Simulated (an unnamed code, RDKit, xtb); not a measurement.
**Isomers of C3H8ClFSi, a sample narrowed down**

A sample of isomers of C3H8ClFSi is drawn. Aim: find which of them has the lowest free energy at 298.15 K, then its properties. The sample is small against all isomers, and the most stable one of this formula need not be in it.

The funnel: GFN2-xTB relaxations, single points with a density functional, relaxations at B3LYP-D3(BJ)/def2-SVP, harmonic vibrations (at GFN2-xTB), and a last energy at a higher level. All values are calculated.

## 1. Drawing up candidates

Isomers were taken from a list of plausible structures; this is a sample, not all of them. That gives 7 candidates.

```csv
label,SMILES,spin
c139,C[C@](F)([SiH3])CCl,singlet
c494,C[C@](F)(Cl)C[SiH3],singlet
c614,C[C@H](Cl)C[SiH2]F,singlet
c809,C[C@@H](Cl)[C@@H](F)[SiH3],singlet
c812,C[C@H](F)C[SiH2]Cl,singlet
c821,FCC[C@H]([SiH3])Cl,singlet
c905,CC[Si@](C)(F)Cl,singlet
```

Candidates are built by distance geometry, with a force field where one applies, in up to four conformers (letters a to d).

**Question.** With final energies at CCSD(T)/def2-SVP + MP2/def2-TZVPP - MP2/def2-SVP, which structure will this search put lowest in free energy, and by what margin?

| quantity | value |
| --- | --- |
| lowest structure found | CC[Si@](C)(F)Cl, singlet |
| next finalist | C[C@H](Cl)C[SiH2]F, singlet, 47.3 kcal/mol higher in G |
| share at equilibrium, among the finalists | 100.0 % |

`CC[Si@](C)(F)Cl` comes out lowest. The margin of 47.3 kcal/mol over the next finalist is beyond the usual error of the last level; it says nothing of structures that weren't ranked. GFN2-xTB, HF/STO-3G, r2SCAN-D4/def2-SVP, B3LYP-D3(BJ)/def2-SVP, HF/def2-SVP and MP2/def2-SVP already put its bonding pattern lowest among the structures in one piece. 4 minima inside the window were never screened. The search is not exhaustive (a finite list of starts, one conformer a finalist), so a lower isomer can't be ruled out. Only 7 drawn patterns were tried, so whole families of isomers are missing, and the result ranks this sample alone.
